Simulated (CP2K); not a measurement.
**GaSiH4OF (SMILES [F][GaH][O][SiH3]) at revPBE-D3(BJ)/TZV2P-MOLOPT-PBE-GTH (core potential)**

What is the energy change on altering one bond length of GaSiH4OF at revPBE-D3(BJ)/TZV2P-MOLOPT-PBE-GTH (core potential)? 

Program for the calculation: CP2K 2026.2.

## 1. The system as given

The species is GaSiH4OF (8 atoms), meant as a singlet with charge 0. As SMILES, `[F][GaH][O][SiH3]`. The coordinates come from a PBE0-D4/def2-TZVP relaxation. This is one conformer, not always the lowest.

Bond lengths: F1–Ga2 1.751 Å, Ga2–O3 1.763 Å, O3–Si4 1.639 Å, Ga2–H5 1.537 Å, Si4–H6 1.485 Å, Si4–H7 1.487 Å, Si4–H8 1.487 Å. Angles: F1–Ga2–O3 113.0°, Ga2–O3–Si4 138.2°, F1–Ga2–H5 121.9°, O3–Ga2–H5 125.1°, O3–Si4–H6 108.0°, O3–Si4–H7 111.0°, O3–Si4–H8 111.0°, H6–Si4–H7 109.1°, H6–Si4–H8 109.1°, H7–Si4–H8 108.7°.

## 2. The energy at revPBE-D3(BJ)/TZV2P-MOLOPT-PBE-GTH (core potential)

qs.inp reads:

```
&GLOBAL
  PROJECT qs
  RUN_TYPE ENERGY
  PRINT_LEVEL MEDIUM
&END GLOBAL

&FORCE_EVAL
  METHOD QUICKSTEP
  &DFT
    BASIS_SET_FILE_NAME BASIS_MOLOPT_UZH
    POTENTIAL_FILE_NAME POTENTIAL_UZH
    ! Quickstep
    &QS
      METHOD GPW
      EPS_DEFAULT 1.0E-10
    &END QS
    &MGRID
      CUTOFF 400
      REL_CUTOFF 50
      NGRIDS 4
    &END MGRID
    &POISSON
      PERIODIC NONE
      POISSON_SOLVER MULTIPOLE
    &END POISSON
    ! self-consistent field
    &SCF
      SCF_GUESS ATOMIC
      EPS_SCF 1.0E-06
      MAX_SCF 100
      ADDED_MOS 10
      &DIAGONALIZATION
        ALGORITHM STANDARD
      &END DIAGONALIZATION
      &MIXING
        METHOD PULAY_MIXING
        ALPHA 0.4
        NBUFFER 4
      &END MIXING
    &END SCF
    ! exchange and correlation
    &XC
      &XC_FUNCTIONAL
        &PBE
          PARAMETRIZATION REVPBE
        &END PBE
      &END XC_FUNCTIONAL
      &VDW_POTENTIAL
        POTENTIAL_TYPE PAIR_POTENTIAL
        &PAIR_POTENTIAL
          TYPE DFTD3(BJ)
          PARAMETER_FILE_NAME dftd3.dat
          REFERENCE_FUNCTIONAL revPBE
          R_CUTOFF 15
        &END PAIR_POTENTIAL
      &END VDW_POTENTIAL
    &END XC
    &PRINT
      &MOMENTS
        PERIODIC F
        REFERENCE COM
        MAX_MOMENT 1
      &END MOMENTS
      &MO ON
        ENERGIES T
        OCCUPATION_NUMBERS T
        NDIGITS 6
        &EACH
          QS_SCF 0
        &END EACH
        ADD_LAST NUMERIC
      &END MO
      &HIRSHFELD OFF
      &END HIRSHFELD
    &END PRINT
  &END DFT
  &SUBSYS
    ! box in angstrom
    &CELL
      ABC 11.6 10.9 10.4
      PERIODIC NONE
    &END CELL
    &COORD
      F      0.857100     1.472000     1.846200
      Ga     1.323900     1.220200     0.177500
      O      0.322200     0.024800    -0.644000
      Si    -0.952800    -0.945800    -0.299100
      H      2.493100     1.984200    -0.463100
      H     -1.287500    -1.717200    -1.523200
      H     -0.618600    -1.894300     0.796900
      H     -2.137300    -0.143800     0.108800
    &END COORD
    &TOPOLOGY
      &CENTER_COORDINATES
      &END CENTER_COORDINATES
    &END TOPOLOGY
    &KIND F
      BASIS_SET TZV2P-MOLOPT-PBE-GTH-q7
      POTENTIAL GTH-PBE-q7
    &END KIND
    &KIND Ga
      BASIS_SET TZV2P-MOLOPT-PBE-GTH-q13
      POTENTIAL GTH-PBE-q13
    &END KIND
    &KIND O
      BASIS_SET TZV2P-MOLOPT-PBE-GTH-q6
      POTENTIAL GTH-PBE-q6
    &END KIND
    &KIND Si
      BASIS_SET TZV2P-MOLOPT-PBE-GTH-q4
      POTENTIAL GTH-PBE-q4
    &END KIND
    &KIND H
      BASIS_SET TZV2P-MOLOPT-PBE-GTH-q1
      POTENTIAL GTH-PBE-q1
    &END KIND
  &END SUBSYS
&END FORCE_EVAL
```

On the command line:

```bash
$ OMP_NUM_THREADS=1 cp2k.psmp -i qs.inp > qs.out 2>&1
```

Standard output:

```text
CP2K| version string:                                       CP2K version 2026.2
[...]
 GLOBAL| Method name                                                        CP2K
[...]
 GLOBAL| Run type                                                         ENERGY
[...]
 DFT| Spin restricted Kohn-Sham (RKS) calculation                            RKS
 DFT| Multiplicity                                                             1
[...]
 DFT| Charge                                                                   0
[...]
 FUNCTIONAL| PBE:
[...]
 QS| Method:                                                                 GPW
[...]
 QS| Density cutoff [a.u.]:                                                200.0
[...]
 QS| Relative density cutoff [a.u.]:                                        25.0
[...]
                             - Atoms:                                          8
[...]
                             - Spherical basis functions:                    184
[...]
 Number of electrons:                                                         34
[...]
     1 NoMix/Diag. 0.40E+00    1.5     1.34607667      -120.8665834255 -1.21E+02
[...]
    28 Pulay/Diag. 0.40E+00    1.7     0.00000029      -121.3077469077 -1.93E-06
  *** SCF run converged in    28 steps ***
[...]
  Overlap energy of the core charge distribution:               0.00000026321203
  Self energy of the core charge distribution:               -219.07243778248443
  Core Hamiltonian energy:                                     63.60228909505250
  Hartree energy:                                              55.31765582892503
  Exchange-correlation energy:                                -21.14378902175005
  Dispersion energy:                                           -0.01146529065617
  Total energy:                                              -121.30774690770110
[...]
                     Mulliken Population Analysis
 #  Atom  Element  Kind  Atomic population                           Net charge
       1     F        1          7.439779                             -0.439779
       2     Ga       2         12.109686                              0.890314
       3     O        3          6.656566                             -0.656566
       4     Si       4          3.480441                              0.519559
       5     H        5          1.041984                             -0.041984
       6     H        5          1.089140                             -0.089140
       7     H        5          1.090780                             -0.090780
       8     H        5          1.091623                             -0.091623
 # Total charge                             34.000000                  0.000000
[...]
  Dipole moment [Debye]
    X=  0.1173990E+01 Y=  0.5001848E+00 Z= -0.1332810E+01  Total=      1.8452150
 ENERGY| Total FORCE_EVAL ( QS ) energy [hartree]           -121.307746907701102
[...]
```

Run time: 49 s. Hardware: 1 thread of Arm Neoverse V2, shared host; peak memory 1.4 GiB.

## 3. The distorted shape at the same level

qs.inp reads:

```
&GLOBAL
   PROJECT_NAME qs
   RUN_TYPE ENERGY
   PRINT_LEVEL MEDIUM
&END GLOBAL
&FORCE_EVAL
   METHOD Quickstep
   &DFT
      BASIS_SET_FILE_NAME BASIS_MOLOPT_UZH
      POTENTIAL_FILE_NAME POTENTIAL_UZH
      &QS
         METHOD GPW
         EPS_DEFAULT 1.0E-10
      &END QS
      &MGRID
         CUTOFF 400
         REL_CUTOFF 50
         NGRIDS 4
      &END MGRID
      &POISSON
         PERIODIC NONE
         POISSON_SOLVER MULTIPOLE
      &END POISSON
      ! SCF settings
      &SCF
         SCF_GUESS ATOMIC
         EPS_SCF 1.0E-06
         MAX_SCF 100
         ADDED_MOS 5
         &DIAGONALIZATION
            ALGORITHM STANDARD
         &END DIAGONALIZATION
         &MIXING
            METHOD PULAY_MIXING
            ALPHA 0.3
            NBUFFER 4
         &END MIXING
      &END SCF
      &XC
         &XC_FUNCTIONAL
            &PBE
               PARAMETRIZATION REVPBE
            &END PBE
         &END XC_FUNCTIONAL
         &VDW_POTENTIAL
            POTENTIAL_TYPE PAIR_POTENTIAL
            &PAIR_POTENTIAL
               TYPE DFTD3(BJ)
               PARAMETER_FILE_NAME dftd3.dat
               REFERENCE_FUNCTIONAL revPBE
               R_CUTOFF 15
            &END PAIR_POTENTIAL
         &END VDW_POTENTIAL
      &END XC
      ! extra output
      &PRINT
         &MOMENTS
            PERIODIC F
            REFERENCE COM
            MAX_MOMENT 1
         &END MOMENTS
         &MO ON
            ENERGIES T
            OCCUPATION_NUMBERS T
            NDIGITS 6
            &EACH
               QS_SCF 0
            &END EACH
            ADD_LAST NUMERIC
         &END MO
         &HIRSHFELD OFF
         &END HIRSHFELD
      &END PRINT
   &END DFT
   ! structure
   &SUBSYS
      &CELL
         ABC 11.8 11 10.3
         PERIODIC NONE
      &END CELL
      &COORD
         F      6.674839     6.999856     6.808829
         Ga     7.141639     6.748056     5.140128
         O      6.139939     5.552656     4.318629
         Si     4.673661     4.436444     4.715272
         H      8.310839     7.512056     4.499528
         H      4.338961     3.665044     3.491172
         H      5.007861     3.487944     5.811272
         H      3.489161     5.238444     5.123172
      &END COORD
      &KIND F
         BASIS_SET TZV2P-MOLOPT-PBE-GTH-q7
         POTENTIAL GTH-PBE-q7
      &END KIND
      &KIND Ga
         BASIS_SET TZV2P-MOLOPT-PBE-GTH-q13
         POTENTIAL GTH-PBE-q13
      &END KIND
      &KIND O
         BASIS_SET TZV2P-MOLOPT-PBE-GTH-q6
         POTENTIAL GTH-PBE-q6
      &END KIND
      &KIND Si
         BASIS_SET TZV2P-MOLOPT-PBE-GTH-q4
         POTENTIAL GTH-PBE-q4
      &END KIND
      &KIND H
         BASIS_SET TZV2P-MOLOPT-PBE-GTH-q1
         POTENTIAL GTH-PBE-q1
      &END KIND
   &END SUBSYS
&END FORCE_EVAL
```

On the command line:

```bash
$ OMP_NUM_THREADS=1 cp2k.psmp -i qs.inp > qs.out 2>&1
```

Standard output, cut to the lines that bear on the results:

```text
CP2K| version string:                                       CP2K version 2026.2
[...]
 GLOBAL| Method name                                                        CP2K
[...]
 GLOBAL| Run type                                                         ENERGY
[...]
 DFT| Spin restricted Kohn-Sham (RKS) calculation                            RKS
 DFT| Multiplicity                                                             1
[...]
 DFT| Charge                                                                   0
[...]
 FUNCTIONAL| PBE:
[...]
 QS| Method:                                                                 GPW
[...]
 QS| Density cutoff [a.u.]:                                                200.0
[...]
 QS| Relative density cutoff [a.u.]:                                        25.0
[...]
                             - Atoms:                                          8
[...]
                             - Spherical basis functions:                    184
[...]
 Number of electrons:                                                         34
[...]
     1 NoMix/Diag. 0.30E+00    1.4     1.33943734      -120.7985203672 -1.21E+02
[...]
    31 Pulay/Diag. 0.30E+00    1.7     0.00000059      -121.2881105267 -4.67E-06
  *** SCF run converged in    31 steps ***
[...]
  Overlap energy of the core charge distribution:               0.00000025736186
  Self energy of the core charge distribution:               -219.07243778248443
  Core Hamiltonian energy:                                     63.32318633261860
  Hartree energy:                                              55.53293273027116
  Exchange-correlation energy:                                -21.06084302153910
  Dispersion energy:                                           -0.01094904297619
  Total energy:                                              -121.28811052674811
[...]
                     Mulliken Population Analysis
 #  Atom  Element  Kind  Atomic population                           Net charge
       1     F        1          7.442906                             -0.442906
       2     Ga       2         12.138927                              0.861073
       3     O        3          6.754819                             -0.754819
[...]
  Dipole moment [Debye]
    X=  0.1268284E+00 Y= -0.3902698E+00 Z= -0.1276742E+01  Total=      1.3410693
 ENERGY| Total FORCE_EVAL ( QS ) energy [hartree]           -121.288110526748113
[...]
```

It took 54 s on 1 thread of Arm Neoverse V2, shared host; peak memory 1.4 GiB.

## 4. Summary of results

At revPBE-D3(BJ)/TZV2P-MOLOPT-PBE-GTH (core potential):

| quantity | value |
| --- | --- |
| first shape: total energy | -121.30775 Eh |
| first shape: dipole moment | 1.85 D |
| first shape: HOMO energy | -7.38 eV |
| first shape: LUMO energy | -1.92 eV |
| first shape: HOMO–LUMO gap | 5.46 eV |
| first shape: dispersion energy | -30.10 kJ/mol |
| distorted shape: total energy | -121.28811 Eh |
| distorted shape: dipole moment | 1.34 D |
| distorted shape: HOMO energy | -7.24 eV |
| distorted shape: LUMO energy | -1.87 eV |
| distorted shape: HOMO–LUMO gap | 5.37 eV |
| distorted shape: dispersion energy | -28.75 kJ/mol |
| energy change with the O3–Si4 bond stretched from 1.639 to 1.885 Å | 0.534 eV |

What this shows: With the O3–Si4 bond stretched from 1.639 to 1.885 Å the energy rises by 0.53 eV (12.3 kcal/mol). The first shape isn't relaxed at this level, so the change isn't measured from a minimum.
